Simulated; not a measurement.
Write a Python script for the program, Python API that makes vertical energies of changing the electron count of C2H7Al2Cl, SMILES [CH3][Al]([AlH2])[CH2]Cl. Use (for the species named): r2SCAN, def2-TZVP basis, multiplicity 1.

```xyz
12

C    -1.6541    0.2327    1.0740
Al   -0.0162   -0.0212    0.0539
Al    1.7143    1.7361    0.0235
C     0.3387   -1.7034   -0.9521
Cl    0.5024   -1.3546   -2.6896
H    -2.2169    1.1916    0.6617
H    -1.4427    0.4327    2.1399
H    -2.3218   -0.5912    0.9410
H     1.5268    3.1148    0.8805
H     3.1004    1.4978   -0.7564
H     1.1519   -2.2330   -0.5330
H    -0.6058   -2.3574   -0.8093
```

`c2h7al2cl.py`
```python
# -*- coding: utf-8 -*-
"""Vertical ionisation energy of C2H7Al2Cl."""

import dft as az


def energy(molecule, charge=0, unpaired=0):
    calc = (
        molecule.calculation()
        .basis(gaussian="def2-TZVP")
        .functional("r2scan")
    )
    if charge:
        calc = calc.charge(charge)
    if unpaired:
        calc = calc.spin("collinear", total=unpaired)
    return calc.run().report["free_energy_ev"]

geometry_ang = [
    ("C", (-1.6541, 0.2327, 1.074)),
    ("Al", (-0.0162, -0.0212, 0.0539)),
    ("Al", (1.7143, 1.7361, 0.0235)),
    ("C", (0.3387, -1.7034, -0.9521)),
    ("Cl", (0.5024, -1.3546, -2.6896)),
    ("H", (-2.2169, 1.1916, 0.6617)),
    ("H", (-1.4427, 0.4327, 2.1399)),
    ("H", (-2.3218, -0.5912, 0.941)),
    ("H", (1.5268, 3.1148, 0.8805)),
    ("H", (3.1004, 1.4978, -0.7564)),
    ("H", (1.1519, -2.233, -0.533)),
    ("H", (-0.6058, -2.3574, -0.8093)),
]
mol = az.Crystal.molecule()
for symbol, xyz in geometry_ang:
    mol = mol.atom(symbol, xyz)

# total-energy differences at one geometry
parent = energy(mol, 0, 0)
cation = energy(mol, 1, 1)
print(f"E(N)   = {parent:.5f} eV")
print(f"E(N-1) = {cation:.5f} eV  (1 unpaired)")
print(f"vertical ionisation energy {cation - parent:.3f} eV")
```

```console
$ python c2h7al2cl.py
E(N)   = -27901.53314 eV
E(N-1) = -27893.29539 eV  (1 unpaired)
vertical ionisation energy 8.238 eV
```

At this unrelaxed geometry removing an electron costs 8.24 eV.

Caveats:
- Total energies depend on the basis set; only differences at equal settings carry meaning.
- The geometry is a force-field or estimated start, not a minimum of this method, and the basis set is short of its limit. All parts are taken at fixed geometry, without zero-point energy. At an unrelaxed start these energies can be a whole eV from those at the minimum, and a small affinity can change sign.
- Run time: 120 s on 1 thread of Arm Neoverse N1, with other jobs on the host, peak memory 0.52 GiB.
